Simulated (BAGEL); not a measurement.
**HF/6-31G(d) (density fitting with cc-pvqz-jkfit, spherical functions) run of CSe (SMILES [C][Se])**

What is the vertical singlet–triplet gap of CSe at HF/6-31G* (density fitting with cc-pvqz-jkfit, spherical functions)? 

The calculation is run with BAGEL 1.2.2.

1 further run of the same task is left out (set aside as unsound or not needed).

## (1) Starting point

The species is CSe (2 atoms), meant as a singlet with charge 0. As SMILES, `[C][Se]`. The coordinates come from a PBE0-D4/def2-TZVP relaxation.

Bond lengths: C1–Se2 1.671 Å.

## (2) The energy at HF/6-31G(d) (density fitting with cc-pvqz-jkfit, spherical functions)

Contents of job.json:

```json
{ "bagel" : [

{
  "title" : "molecule",
  "basis" : "6-31gs.json",
  "df_basis" : "cc-pvqz-jkfit",
  "angstrom" : true,
  "geometry" : [
    { "atom" : "C", "xyz" : [       0.000000,       0.000000,      -0.008520 ] },
    { "atom" : "Se", "xyz" : [       0.000000,       0.000000,       1.662780 ] }
  ]
},

{
  "title" : "hf"
},

{
  "title" : "print",
  "file" : "orbitals.molden",
  "orbitals" : true
}

]}
```

The basis set 6-31G* is read from a file made from the Basis Set Exchange's data (not shown).

Run with:

```
BAGEL_NUM_THREADS=1 BAGEL job.json > job.out
```

Standard output:

```text
* using 1 threads per process

  ===============================================================
  ===============================================================

  *** Geometry ***

  { "atom" : "C", "xyz" : [      0.000000,      0.000000,     -0.016100 ] },
  { "atom" : "Se", "xyz" : [      0.000000,      0.000000,      3.142199 ] },

  Number of auxiliary basis functions:      324

  Since a DF basis is specified, we compute 2- and 3-index integrals:
    o Being stored without compression. Storage requirement is 0.005 GB

  Number of basis functions:       46
  Number of electrons      :       40

    * METHOD: MOLECULE                             0.07

  *** RHF ***

  === Nuclear Repulsion ===
    64.5917255889

      * DIIS with orbital gradients will be used.

  === RHF iteration (6-31gs.json) ===
      0      -2437.29208250          0.00530957           0.01
      1      -2437.30384104          0.00241878           0.01
      2      -2437.30590609          0.00171043           0.01
      3      -2437.30688319          0.00038630           0.01
      4      -2437.30698851          0.00016066           0.01
      5      -2437.30700324          0.00004195           0.01
      6      -2437.30700415          0.00000667           0.01
      7      -2437.30700416          0.00000167           0.01
      8      -2437.30700417          0.00000078           0.01
      9      -2437.30700417          0.00000016           0.01
     10      -2437.30700417          0.00000006           0.01
     11      -2437.30700417          0.00000003           0.01
     12      -2437.30700417          0.00000001           0.01
     13      -2437.30700417          0.00000000           0.01
    * SCF iteration converged.

    * Permanent dipole moment:
           (   -0.000000,     0.000000,    -0.566947) a.u.

    * METHOD: HF                                   0.27

    * METHOD: PRINT                                0.00

  ===============================================================
```

Run time: 0.5 s. Hardware: 1 thread of Arm Neoverse V2, shared host; peak memory 0.14 GiB.

## (3) The triplet at the same level

Contents of calc.json:

```json
{ "bagel": [

{
  "title": "molecule",
  "basis": "6-31gs.json",
  "df_basis": "cc-pvqz-jkfit",
  "angstrom": true,
  "geometry": [
    { "atom": "C", "xyz": [       0.000000,       0.000000,      -0.008520 ] },
    { "atom": "Se", "xyz": [       0.000000,       0.000000,       1.662780 ] }
  ]
},

{
  "title": "uhf",
  "nopen": 2
},

{
  "title": "print",
  "file": "orbitals.molden",
  "orbitals": true
}

]}
```

The basis set 6-31G* is read from a file made from the Basis Set Exchange's data (not shown).

Run with:

```
BAGEL_NUM_THREADS=1 BAGEL calc.json > calc.out
```

Standard output:

```text
* using 1 threads per process

  ===============================================================
  ===============================================================

  *** Geometry ***

  { "atom" : "C", "xyz" : [      0.000000,      0.000000,     -0.016100 ] },
  { "atom" : "Se", "xyz" : [      0.000000,      0.000000,      3.142199 ] },

  Number of auxiliary basis functions:      324

  Since a DF basis is specified, we compute 2- and 3-index integrals:
    o Being stored without compression. Storage requirement is 0.005 GB

  Number of basis functions:       46
  Number of electrons      :       40

    * METHOD: MOLECULE                             0.07

  *** Open-shell HF ***

  === Nuclear Repulsion ===
    64.5917255889

      * DIIS with orbital gradients will be used.

  === UHF iteration (6-31gs.json) ===
      0      -2437.18526682          0.01000370           0.03
      1      -2437.21522456          0.00552367           0.03
      2      -2437.22429496          0.00383143           0.03
      3      -2437.23041723          0.00245266           0.03
      4      -2437.23325061          0.00121259           0.03
      5      -2437.23652234          0.00088672           0.03
      6      -2437.23942455          0.00075467           0.03
      7      -2437.24324135          0.00068296           0.03
      8      -2437.24539350          0.00058770           0.03
      9      -2437.24658672          0.00034075           0.03
     10      -2437.24689095          0.00010840           0.03
     11      -2437.24691004          0.00009107           0.03
     12      -2437.24692849          0.00002421           0.03
     13      -2437.24692886          0.00000544           0.03
     14      -2437.24692894          0.00000178           0.03
     15      -2437.24692894          0.00000064           0.03
     16      -2437.24692894          0.00000039           0.03
     17      -2437.24692894          0.00000009           0.03
     18      -2437.24692894          0.00000005           0.03
     19      -2437.24692894          0.00000001           0.03
     20      -2437.24692894          0.00000000           0.03
    * SCF iteration converged.

    * S^2 (UHF) is 2.4977

    * Permanent dipole moment:
           (   -0.000000,     0.000000,     0.137305) a.u.

    * METHOD: UHF                                  0.63

    * METHOD: PRINT                                0.00

  ===============================================================
```

Wall time 0.86 s (1 thread of Arm Neoverse V2, shared host); peak memory 0.14 GiB.

## (4) Summary of results

Level: HF/6-31G* (density fitting with cc-pvqz-jkfit, spherical functions).

| quantity | value |
| --- | --- |
| singlet: total energy | -2437.30700 Eh |
| singlet: dipole moment | 1.44 D |
| singlet: HOMO energy | -11.48 eV |
| singlet: LUMO energy | 1.56 eV |
| singlet: HOMO–LUMO gap | 13.03 eV |
| triplet: total energy | -2437.24693 Eh |
| triplet: dipole moment | 0.35 D |
| triplet: ⟨S²⟩ | 2.498 |
| vertical energy of the triplet above the singlet | 1.635 eV |

At this shape the triplet lies 1.63 eV (38 kcal/mol) above the singlet. ⟨S²⟩ (triplet) is 2.50 where a pure triplet has 2.00: the reference is spin-contaminated.
